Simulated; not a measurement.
# Monolayer TiO2 (1H type, a generated structure) with one O vacancy in a 3 × 3 cell: relaxation and tunnelling images, part 2 of 3

Aim: relax monolayer TiO2 (1H type, a generated structure) with one O vacancy in a 3 × 3 cell, then simulate its STM images at several biases.

DFT PBE+D3(BJ), scalar-relativistic, plane waves, PAW.

## 4. Relaxing the atoms

input.yaml

```yaml
crystal:
  lattice:
    - [8.6135653907, 0.0, 0.0]
    - [-4.3067826954, 7.4595664455, 0.0]
    - [0.0, 0.0, 19.2543090845]
  atoms:
    - { symbol: Ti, position: [0.0, 0.0, 0.4999999987] }
    - { symbol: Ti, position: [0.0, 0.3333333333, 0.4999999987] }
    - { symbol: Ti, position: [0.0, 0.6666666667, 0.4999999987] }
    - { symbol: Ti, position: [0.3333333333, 0.0, 0.4999999987], spin: 0.5 }
    - { symbol: Ti, position: [0.3333333333, 0.3333333333, 0.4999999987], spin: 0.5 }
    - { symbol: Ti, position: [0.3333333333, 0.6666666667, 0.4999999987] }
    - { symbol: Ti, position: [0.6666666667, 0.0, 0.4999999987] }
    - { symbol: Ti, position: [0.6666666667, 0.3333333333, 0.4999999987], spin: 0.5 }
    - { symbol: Ti, position: [0.6666666667, 0.6666666667, 0.4999999987] }
    - { symbol: O, position: [0.1111111111, 0.2222222222, 0.5585403785] }
    - { symbol: O, position: [0.1111111111, 0.5555555556, 0.5585403785] }
    - { symbol: O, position: [0.1111111111, 0.8888888889, 0.5585403785] }
    - { symbol: O, position: [0.4444444444, 0.5555555556, 0.5585403785] }
    - { symbol: O, position: [0.4444444444, 0.8888888889, 0.5585403785] }
    - { symbol: O, position: [0.7777777778, 0.2222222222, 0.5585403785] }
    - { symbol: O, position: [0.7777777778, 0.5555555556, 0.5585403785] }
    - { symbol: O, position: [0.7777777778, 0.8888888889, 0.5585403785] }
    - { symbol: O, position: [0.1111111111, 0.2222222222, 0.4414596215] }
    - { symbol: O, position: [0.1111111111, 0.5555555556, 0.4414596215] }
    - { symbol: O, position: [0.1111111111, 0.8888888889, 0.4414596215] }
    - { symbol: O, position: [0.4444444444, 0.2222222222, 0.4414596215] }
    - { symbol: O, position: [0.4444444444, 0.5555555556, 0.4414596215] }
    - { symbol: O, position: [0.4444444444, 0.8888888889, 0.4414596215] }
    - { symbol: O, position: [0.7777777778, 0.2222222222, 0.4414596215] }
    - { symbol: O, position: [0.7777777778, 0.5555555556, 0.4414596215] }
    - { symbol: O, position: [0.7777777778, 0.8888888889, 0.4414596215] }
basis:
  ecutwfc: 420.0
  fft_grid_basis: typed
kpoints:
  mp_grid: { grid: [6, 6, 1] }
hamiltonian:
  xc: pbe
  dispersion: d3bj
  pseudopotentials: { kind: paw }
scf:
  occupations: { method: gaussian, width: 0.05 }
output:
  forces: true
  eigenvalues: true
  populations: true
efield:
  axis: 3
  dipole_correction: true
  ramp_width: 0.04
magnetization:
  spin_polarized: true
relax:
  adjacent_minimum: "off"
  f_tol: 0.04
  max_steps: 40
```

The run is started by

```sh
dft run input.yaml --threads 4 --pin off --max-ram 8847MiB --backend cpu --events-out ev --progress --plain --runs-dir out
```

Log:

```text
Warning: RAYON_NUM_THREADS=4 ignored (pool sized by the plan → 4); use --threads N
Engine: dft, x86_64-unknown-linux-gnu
Pseudopotentials: kind: paw
Pseudopotential: Ti, paw, valence charge 12, recommended cutoff 420 eV (normal), Ti.paw
Pseudopotential: O, paw, valence charge 6, recommended cutoff 420 eV (normal), O.paw
Functional definition: PBE
  parameter kappa = 0.804
  parameter beta = 0.06672455060314922
  exchange = pbe_x(kappa = kappa, mu = beta*pi^2/3)
  correlation = pbe_c(beta = beta)
Crystal: 26 atoms, lattice volume = 1237.156 Å³
Basis set: ecut = 420 eV, 24191 PW (Γ), exchange–correlation on 120×120×270 points (8 copies of the dense FFT grid, shifted against one another)
Bands: 132, of which v1, the nominal top of the filled ones, is band 105 counted from 1 (104 counted from 0)
Symmetry: 6 space group operations
k-points: 7 of 36 (time reversal used)
Non-local potential: Ti, projectors of the file, l = 0: 3, l = 1: 2, l = 2: 3, l = 3: 1
Non-local potential: O, projectors of the file, l = 0: 2, l = 1: 2, l = 2: 1
PAW form: soft (Blöchl's): semilocal exchange-correlation on the pseudo side does not see the compensation charge
PAW one-centre angular grid: Ti, 590 points (default); XC on 64 Gauss nodes
PAW one-centre angular grid: O, 110 points (default); XC on 64 Gauss nodes
Initial density: superposition of atomic densities (neutral atoms: chi_scale 0, normalization atom)
Starting moments: Σ|m| = 1.5 μB on 3 of 26 sites
Initial wavefunctions: pseudopotential atomic-orbital guess
Functional: x = pbe(κ = 0.804, μ = 0.2195149727645171), c = pbe(β = 0.06672455060314922)
SCF iter   1: F=—  HF=-32202.720536 eV  |F-HF|=—  |Δ(HF+E_count)|=         —  Δρ=5.21e-2 (↑5.20e-2 ↓5.21e-2)  dr2=1.56e2  dr2_m=8.46e-2  M=2.000 μB ∫|m|=2.045 μB  β_m=0.90  ethr=3.10e-3  p=-0.000 e·Å  D=-1.10e-7 V/Å  ΔV_dip=0.00 eV  dr2_dipole=1.37e-1  V_vac-E_F(+/−)=8.01/8.01 eV  ⟨swp⟩=7.1  Hψ=8258  notcnv=0  defer=37
Mixer restart at iter 1: flushing history
efield: sawtooth ramp at fractional position 0.9800 (placed from the atoms, in the widest stretch of the axis that holds none; the zero of the levels goes with the place), width 0.0400; the density the first Hamiltonian is built on has a dipole p = -0.000 e·Å; the dipole correction subtracts the counter field D = -1.10e-7 V/Å, which shifts the + side's vacuum level by +0.00 eV against the − side's; the planar-averaged density in the ramp window peaks in size at 2.5e-6 e/Å³
preconditioner: auto → LDOS  [metal: Δε(μ)=0.006 eV  Ē_g=12.001 eV  σ=0.050 eV  W_gap=0.07  n_scr=174 (ndim 8)  ℏωp=12.4 eV  f_vac=0.714  D(μ)=19.98/eV (n_scr^D=100)]
spin=Collinear: LDOS preconditioning applied to the charge; magnetization (m = ρ↑ − ρ↓) channel mixes plain (no charge-response kernel on spin).
SCF iter   2: F=—  HF=-32175.653664 eV  |F-HF|=—  |Δ(HF+E_count)|=    2.71e1  Δρ=2.65e-2 (↑2.62e-2 ↓2.65e-2)  dr2=4.52e1  dr2_m=1.03e-2  M=2.000 μB ∫|m|=2.100 μB  β_m=0.41  ethr=3.10e-3  p=0.009 e·Å  D=1.32e-3 V/Å  ΔV_dip=-0.03 eV  dr2_dipole=1.53e-1  V_vac-E_F(+/−)=7.69/7.71 eV  ⟨swp⟩=3.2  Hψ=4162  notcnv=0  defer=257
density mixer auto → msr1: a metal under ldos (density of states about μ 1.02 of a free-electron gas's, 174 screened modes)
SCF iter   3: F=—  HF=-32167.363782 eV  |F-HF|=—  |Δ(HF+E_count)|=    8.29e0  Δρ=1.12e-2 (↑1.12e-2 ↓1.00e-2)  dr2=6.50e0  dr2_m=2.64e-2  M=2.000 μB ∫|m|=2.229 μB  β_m=0.50  ethr=3.10e-3  p=0.055 e·Å  D=8.05e-3 V/Å  ΔV_dip=-0.15 eV  dr2_dipole=7.73e-2  V_vac-E_F(+/−)=7.30/7.45 eV  ⟨swp⟩=3.9  Hψ=4564  notcnv=0  defer=254
SCF iter   4: F=—  HF=-32167.025320 eV  |F-HF|=—  |Δ(HF+E_count)|=   3.38e-1  Δρ=4.88e-3 (↑4.88e-3 ↓4.84e-3)  dr2=1.55e0  dr2_m=8.10e-3  M=2.000 μB ∫|m|=2.210 μB  β_m=0.59  ethr=3.10e-3  p=0.131 e·Å  D=1.92e-2 V/Å  ΔV_dip=-0.37 eV  dr2_dipole=2.75e-3  V_vac-E_F(+/−)=6.99/7.36 eV  ⟨swp⟩=2.4  Hψ=2267  notcnv=0  defer=244
SCF iter   5: F=—  HF=-32167.069545 eV  |F-HF|=—  |Δ(HF+E_count)|=   4.42e-2  Δρ=2.22e-3 (↑2.08e-3 ↓2.22e-3)  dr2=2.13e-1  dr2_m=9.40e-3  M=2.000 μB ∫|m|=2.209 μB  β_m=0.69  ethr=7.37e-4  p=0.141 e·Å  D=2.07e-2 V/Å  ΔV_dip=-0.40 eV  dr2_dipole=4.89e-5  V_vac-E_F(+/−)=6.99/7.39 eV  ⟨swp⟩=2.2  Hψ=2683  notcnv=0  defer=244
SCF iter   6: F=—  HF=-32167.133232 eV  |F-HF|=—  |Δ(HF+E_count)|=         —  Δρ=1.71e-3 (↑1.62e-3 ↓1.71e-3)  dr2=1.41e-1  dr2_m=2.48e-3  M=2.000 μB ∫|m|=2.183 μB  β_m=0.69  ethr=1.01e-4  p=0.134 e·Å  D=1.96e-2 V/Å  ΔV_dip=-0.38 eV  dr2_dipole=5.44e-4  V_vac-E_F(+/−)=6.98/7.35 eV  ⟨swp⟩=2.6  Hψ=3122  notcnv=0  defer=260
SCF iter   7: F=—  HF=-32167.142239 eV  |F-HF|=—  |Δ(HF+E_count)|=   9.01e-3  Δρ=9.30e-4 (↑9.11e-4 ↓9.30e-4)  dr2=3.85e-2  dr2_m=5.99e-4  M=2.000 μB ∫|m|=2.165 μB  β_m=0.62  ethr=6.70e-5  p=0.118 e·Å  D=1.72e-2 V/Å  ΔV_dip=-0.33 eV  dr2_dipole=3.14e-4  V_vac-E_F(+/−)=7.02/7.35 eV  ⟨swp⟩=2.0  Hψ=2833  notcnv=0  defer=260
SCF iter   8: F=—  HF=-32167.142898 eV  |F-HF|=—  |Δ(HF+E_count)|=   6.59e-4  Δρ=5.46e-4 (↑4.69e-4 ↓5.46e-4)  dr2=9.85e-3  dr2_m=3.95e-4  M=2.000 μB ∫|m|=2.160 μB  β_m=0.69  ethr=1.83e-5  p=0.124 e·Å  D=1.81e-2 V/Å  ΔV_dip=-0.35 eV  dr2_dipole=4.94e-5  V_vac-E_F(+/−)=7.02/7.37 eV  ⟨swp⟩=2.1  Hψ=2788  notcnv=0  defer=260
SCF iter   9: F=—  HF=-32167.151553 eV  |F-HF|=—  |Δ(HF+E_count)|=   8.66e-3  Δρ=4.27e-4 (↑3.90e-4 ↓4.27e-4)  dr2=7.71e-3  dr2_m=8.11e-5  M=2.000 μB ∫|m|=2.154 μB  β_m=0.55  ethr=4.69e-6  p=0.120 e·Å  D=1.75e-2 V/Å  ΔV_dip=-0.34 eV  dr2_dipole=1.01e-4  V_vac-E_F(+/−)=7.04/7.38 eV  ⟨swp⟩=2.0  Hψ=3085  notcnv=0  defer=260
SCF iter  10: F=—  HF=-32167.153738 eV  |F-HF|=—  |Δ(HF+E_count)|=   2.18e-3  Δρ=1.12e-4 (↑1.04e-4 ↓1.12e-4)  dr2=2.97e-4  dr2_m=1.65e-5  M=2.000 μB ∫|m|=2.150 μB  β_m=0.69  ethr=3.67e-6  p=0.121 e·Å  D=1.77e-2 V/Å  ΔV_dip=-0.34 eV  dr2_dipole=5.43e-8  V_vac-E_F(+/−)=7.05/7.39 eV  ⟨swp⟩=2.0  Hψ=2725  notcnv=0  defer=260
SCF iter  11: F=—  HF=-32167.154736 eV  |F-HF|=—  |Δ(HF+E_count)|=   9.98e-4  Δρ=6.32e-5 (↑5.44e-5 ↓6.32e-5)  dr2=1.11e-4  dr2_m=2.99e-6  M=2.000 μB ∫|m|=2.150 μB  β_m=0.65  ethr=1.41e-7  p=0.121 e·Å  D=1.77e-2 V/Å  ΔV_dip=-0.34 eV  dr2_dipole=1.09e-6  V_vac-E_F(+/−)=7.05/7.39 eV  ⟨swp⟩=3.1  Hψ=3663  notcnv=0  defer=260
SCF iter  12: F=—  HF=-32167.154963 eV  |F-HF|=—  |Δ(HF+E_count)|=   2.26e-4  Δρ=3.25e-5 (↑3.25e-5 ↓3.25e-5)  dr2=3.73e-5  dr2_m=7.72e-7  M=2.000 μB ∫|m|=2.150 μB  β_m=0.59  ethr=5.30e-8  p=0.121 e·Å  D=1.77e-2 V/Å  ΔV_dip=-0.34 eV  dr2_dipole=9.12e-10  V_vac-E_F(+/−)=7.05/7.39 eV  ⟨swp⟩=2.4  Hψ=3036  notcnv=0  defer=260
SCF iter  13: F=-32167.155078 eV  HF=-32167.155026 eV  |F-HF|=5.17e-5  |Δ(HF+E_count)|=   6.31e-5  Δρ=1.55e-5 (↑1.55e-5 ↓1.43e-5)  dr2=5.70e-6  dr2_m=2.52e-7  M=2.000 μB ∫|m|=2.151 μB  ethr=1.78e-8  p=0.121 e·Å  D=1.77e-2 V/Å  ΔV_dip=-0.34 eV  dr2_dipole=3.97e-8  V_vac-E_F(+/−)=7.05/7.39 eV  ⟨swp⟩=15.0  Hψ=9267  notcnv=0
SCF 1 converged in 13 iterations: F = -32167.155078 eV  dr2 = 5.70e-6
relax step   1: F+E_penalty+E_count = -32167.15507754 eV  Δ(F+E_penalty+E_count) = +0.000e0 eV  max|allowed force component| = 2.768e0 eV/Å  Δτ_max = 0.0000 Å  (13 SCF iters, dr2 threshold 4.00e-5 eV, accepted)
[... from here on, the SCF cycles and remarks between the steps are left out, and one step in 2 is shown ...]
relax step   2: F+E_penalty+E_count = -32168.16836515 eV  Δ(F+E_penalty+E_count) = -1.013e0 eV  max|allowed force component| = 3.391e0 eV/Å  Δτ_max = 0.1955 Å  (13 SCF iters, dr2 threshold 1.00e-4 eV, accepted)
relax step   4: F+E_penalty+E_count = -32169.57424020 eV  Δ(F+E_penalty+E_count) = -4.777e-1 eV  max|allowed force component| = 1.379e0 eV/Å  Δτ_max = 0.1979 Å  (9 SCF iters, dr2 threshold 1.00e-4 eV, accepted)
relax step   6: F+E_penalty+E_count = -32170.08991872 eV  Δ(F+E_penalty+E_count) = -2.222e-1 eV  max|allowed force component| = 5.425e-1 eV/Å  Δτ_max = 0.1629 Å  (9 SCF iters, dr2 threshold 1.00e-4 eV, accepted)
relax step   8: F+E_penalty+E_count = -32170.57782971 eV  Δ(F+E_penalty+E_count) = -2.146e-1 eV  max|allowed force component| = 4.241e-1 eV/Å  Δτ_max = 0.1949 Å  (9 SCF iters, dr2 threshold 1.00e-4 eV, accepted)
relax step  10: F+E_penalty+E_count = -32170.72218442 eV  Δ(F+E_penalty+E_count) = -3.605e-3 eV  max|allowed force component| = 3.237e-1 eV/Å  Δτ_max = 0.1679 Å  (12 SCF iters, dr2 threshold 1.88e-5 eV, accepted)
relax step  12: F+E_penalty+E_count = -32170.88665333 eV  Δ(F+E_penalty+E_count) = -9.832e-2 eV  max|allowed force component| = 3.450e-1 eV/Å  Δτ_max = 0.1340 Å  (8 SCF iters, dr2 threshold 1.00e-4 eV, accepted)
relax step  14: F+E_penalty+E_count = -32171.44127404 eV  Δ(F+E_penalty+E_count) = -3.421e-1 eV  max|allowed force component| = 7.465e-1 eV/Å  Δτ_max = 0.1956 Å  (10 SCF iters, dr2 threshold 6.81e-5 eV, accepted)
relax step  16: F+E_penalty+E_count = -32172.11563123 eV  Δ(F+E_penalty+E_count) = -1.759e-1 eV  max|allowed force component| = 9.009e-1 eV/Å  Δτ_max = 0.1921 Å  (9 SCF iters, dr2 threshold 1.00e-4 eV, accepted)
relax step  18: F+E_penalty+E_count = -32172.26700995 eV  Δ(F+E_penalty+E_count) = -2.192e-2 eV  max|allowed force component| = 1.560e-1 eV/Å  Δτ_max = 0.0434 Å  (8 SCF iters, dr2 threshold 2.41e-5 eV, accepted)
relax step  20: F+E_penalty+E_count = -32172.27515525 eV  Δ(F+E_penalty+E_count) = -5.171e-4 eV  max|allowed force component| = 2.205e-2 eV/Å  Δτ_max = 0.0069 Å  (10 SCF iters, accepted)
SCF converged after 10 iterations
Stability not checked: this state was not tested for a lower state beside it, because the mixer in use, unlike msr1, does not test its closes by its own steps (another_mixer; see scf.mixing.algorithm and scf.lower_state_search)
Magnetization: 2.0000 μB (106.0000 up, 104.0000 down)
Absolute magnetization: 2.3478 μB (∫|ρ↑−ρ↓|, with the PAW one-centre terms)
Spin contamination: 0.0089 ħ² per cell (⟨S²⟩ above its minimum at these occupations)
Per-site moments (μB) at R_I (Å): [(0.05847593761325404, 0.7674149458955897), (0.31281583024195997, 0.7499073475976613), (0.31281583024196, 0.7499073475976619), (0.03132528650132103, 0.7395483814315852), (0.03132528650132085, 0.7395483814315849), (0.3128158302419604, 0.7499073475976606), (0.05847593761325411, 0.7674149458955898), (0.031325286501320805, 0.739548381431585), (0.05847593761325403, 0.7674149458955892), (-0.009868108628105356, 0.7499073475976613), (-0.03784416772376838, 0.8322007637876644), (-0.009868108628105308, 0.7499073475976619), (-0.009868108628105382, 0.7499073475976625), (-0.009868108628105401, 0.7499073475976606), (-0.009868108628105313, 0.7499073475976622), (-0.009868108628105282, 0.749907347597662), (-0.003794151002148311, 0.8444098018547571), (0.00043918404884831685, 0.7395483814315857), (-0.0315695400342528, 0.8279940514565427), (0.0004391840488483872, 0.7395483814315855), (-0.002494953702644784, 0.8144008072615895), (0.00043918404884845687, 0.7395483814315849), (0.00043918404884847053, 0.7395483814315852), (0.0004391840488483654, 0.7395483814315861), (0.0004391840488483612, 0.739548381431585), (0.001442799480098784, 0.818268581610622)]
Free energy (F): -32172.275155 eV
Harris-Foulkes:  -32172.275155 eV  (|F-HF|=3.70e-8)
Internal energy: -32172.275124 eV  (E = F + TS)
E sigma→0 (E₀):  -32172.275140 eV
Entropy (-TS):   -0.000031 eV (-0.001 meV/atom)
Fermi energy:    -1.248537 eV
Dipole field:    D = 0.120421 V/Å  (p = 0.823314 e·Å, saw-weighted, corrected)
Work function:   Φ+ = 3.7038 eV   Φ− = 6.0225 eV
Levels:          The Fermi level and band energies are counted from a zero that moves with the ramp; work functions are not
--- Per-component energies (eV) ---
  E_band       = -4312.814071
  E_kinetic    = 5425.488542
  E_local      = -140121.168791  (includes V_loc(G=0)·N_el)
  E_nonlocal   = 859.105326
  E_hartree    = 67172.740364
  E_xc         = -2134.169208
  E_vxc        = -2700.616108  (∫ρ·V_xc dr)
  E_paw        = -12099.969213  (= ΣΔE_a)
  E_vpaw       = -2121.297194  (= ΣTr[D̂ρ^β])
  E_aug_tail   = 0.042059  (compensation charges beyond the density's cutoff)
  E_efield     = 0.049572  (sawtooth field / dipole correction)
  E_vefield    = 0.161436  (∫n·V_field dr)
  E_ewald      = 48729.045868
  E_disp       = -3.439644  (pairwise vdW)
  E_smearing   = -0.000031  (= −TS)
  E_closure    = -0.000000  (closes the sum)
  Σ components = -32172.275155   (vs F -32172.275155, Δ=0.00e0)
--- Forces (eV/Å), atoms counted from 1 ---
  atom   1  Ti    -0.01154200    -0.00666377    -0.00208299
  atom   2  Ti     0.00000000    -0.00151683    -0.00308534
  atom   3  Ti    -0.00131362     0.00075842    -0.00308534
  atom   4  Ti     0.00000000    -0.00654050     0.00246273
  atom   5  Ti    -0.00566424     0.00327025     0.00246273
  atom   6  Ti     0.00131362     0.00075842    -0.00308534
  atom   7  Ti     0.01154200    -0.00666377    -0.00208299
  atom   8  Ti     0.00566424     0.00327025     0.00246273
  atom   9  Ti    -0.00000000     0.01332755    -0.00208299
  atom  10  O      0.00770957     0.00475045    -0.00035365
  atom  11  O     -0.00000000     0.00000000     0.00123871
  atom  12  O      0.00796880     0.00430146    -0.00035365
  atom  13  O     -0.00025923    -0.00905191    -0.00035365
  atom  14  O     -0.00796880     0.00430146    -0.00035365
  atom  15  O     -0.00770957     0.00475045    -0.00035365
  atom  16  O      0.00025923    -0.00905191    -0.00035365
  atom  17  O      0.00000000     0.00000000     0.02205005
  atom  18  O      0.01087795     0.00610384    -0.00425261
  atom  19  O     -0.00000000     0.00000000    -0.00012888
  atom  20  O      0.01072506     0.00636866    -0.00425261
  atom  21  O      0.00000000     0.00000000     0.00937134
  atom  22  O      0.00015289    -0.01247250    -0.00425261
  atom  23  O     -0.01072506     0.00636866    -0.00425261
  atom  24  O     -0.01087795     0.00610384    -0.00425261
  atom  25  O     -0.00015289    -0.01247250    -0.00425261
  atom  26  O      0.00000000     0.00000000     0.00320065
  max |Σ_I F_I| component: 2.25e-5 eV/Å
--- Band table (eV; the first three rows and the last of 14) ---
[... 4 lines left out ...]
--- Relaxed structure (20 steps of the walk, 20 accepted, 0 SCFs on fresh bases) ---
  F+E_penalty+E_count = -32172.27515525 eV   max|allowed force component| = 2.205e-2 eV/Å
  atoms:
    - { symbol: Ti, position: [0.0009610448302480938, 0.00048052241512406305, 0.47157496044512637] }
    - { symbol: Ti, position: [0.002336066819039029, 0.33800546697141126, 0.5744388030617121] }
    - { symbol: Ti, position: [0.0023360668190390843, 0.664330599847628, 0.5744388030617121] }
    - { symbol: Ti, position: [0.31214124094368545, -0.042384184779295876, 0.47200716215229704] }
    - { symbol: Ti, position: [0.3121412409436854, 0.35452542572298135, 0.47200716215229704] }
    - { symbol: Ti, position: [0.32866119969525576, 0.6643305998476281, 0.5744388030617121] }
    - { symbol: Ti, position: [0.6661861442515427, 0.00048052241512406267, 0.47157496044512637] }
    - { symbol: Ti, position: [0.7090508514459624, 0.35452542572298135, 0.47200716215229704] }
    - { symbol: Ti, position: [0.6661861442515427, 0.6657056218364185, 0.47157496044512637] }
    - { symbol: O, position: [0.11916172087341882, 0.220818920091613, 0.548071491263564] }
    - { symbol: O, position: [0.11111111111111113, 0.5555555555555556, 0.6366879245603345] }
    - { symbol: O, position: [0.11916172087341892, 0.8983428007818063, 0.548071491263564] }
    - { symbol: O, position: [0.44584774657505377, 0.5475049457932477, 0.548071491263564] }
    - { symbol: O, position: [0.4458477465750537, 0.8983428007818058, 0.548071491263564] }
    - { symbol: O, position: [0.7683238658848608, 0.22081892009161297, 0.548071491263564] }
    - { symbol: O, position: [0.7683238658848609, 0.5475049457932479, 0.548071491263564] }
    - { symbol: O, position: [0.7777777777777779, 0.888888888888889, 0.5334360940823859] }
    - { symbol: O, position: [0.11782468398237736, 0.2126159523059172, 0.4209981287969952] }
    - { symbol: O, position: [0.11111111111111113, 0.5555555555555556, 0.5130853983980435] }
    - { symbol: O, position: [0.11782468398237739, 0.9052087316764602, 0.4209981287969952] }
    - { symbol: O, position: [0.4444444444444444, 0.2222222222222223, 0.47421064560279064] }
    - { symbol: O, position: [0.4540507143607494, 0.5488419826842891, 0.4209981287969952] }
    - { symbol: O, position: [0.45405071436074956, 0.9052087316764604, 0.4209981287969952] }
    - { symbol: O, position: [0.7614579349902064, 0.21261595230591723, 0.4209981287969952] }
    - { symbol: O, position: [0.7614579349902064, 0.5488419826842892, 0.4209981287969952] }
    - { symbol: O, position: [0.7777777777777779, 0.888888888888889, 0.41555904981568514] }
--- Löwdin populations: 26 sites ---
  site symbol       q [e]    m [muB]
     0     Ti     10.7344     0.0984
     1     Ti     10.7917     0.5438
     2     Ti     10.7917     0.5438
     3     Ti     10.7000     0.0513
     4     Ti     10.7000     0.0513
     5     Ti     10.7917     0.5438
     6     Ti     10.7344     0.0984
     7     Ti     10.7000     0.0513
     8     Ti     10.7344     0.0984
     9      O      6.6841    -0.0075
    10      O      6.7468    -0.0460
    11      O      6.6841    -0.0075
    12      O      6.6841    -0.0075
    13      O      6.6841    -0.0075
    14      O      6.6841    -0.0075
    15      O      6.6841    -0.0075
    16      O      6.7222    -0.0056
    17      O      6.4986     0.0006
    18      O      6.6420    -0.0438
    19      O      6.4986     0.0006
    20      O      6.6791    -0.0037
    21      O      6.4986     0.0006
    22      O      6.4986     0.0006
    23      O      6.4986     0.0006
    24      O      6.4986     0.0006
    25      O      6.5542     0.0009
  spilling = 0.004194 (of n_electrons = 210.000000)
```

Wall time 29 min (4 threads of Intel Xeon Platinum 8259CL at 2.50GHz (Skylake/Cascade Lake), shared host); peak memory 4.2 GiB.

Relaxation path:

```csv
step,energy from step 1 (eV/cell),largest force component (eV/Å)
1,0.0000,2.7683
2,-1.0133,3.3908
3,-1.9414,2.4280
4,-2.4192,1.3791
5,-2.7127,0.8468
6,-2.9348,0.5425
7,-3.2082,0.8429
8,-3.4228,0.4241
9,-3.5635,0.2727
10,-3.5671,0.3237
11,-3.6333,0.5081
12,-3.7316,0.3450
13,-3.9441,0.3843
14,-4.2862,0.7465
15,-4.7847,0.8083
16,-4.9606,0.9009
17,-5.0900,0.3739
18,-5.1119,0.1560
19,-5.1196,0.0402
20,-5.1201,0.0221
```

Step 1 is the start.

Read from this run: gap on the mesh 0.21 eV (a mesh can miss band crossings, so it may be none); dipole along +c 0.823 e·Å per cell.

(Continued in part 3 of 3.)
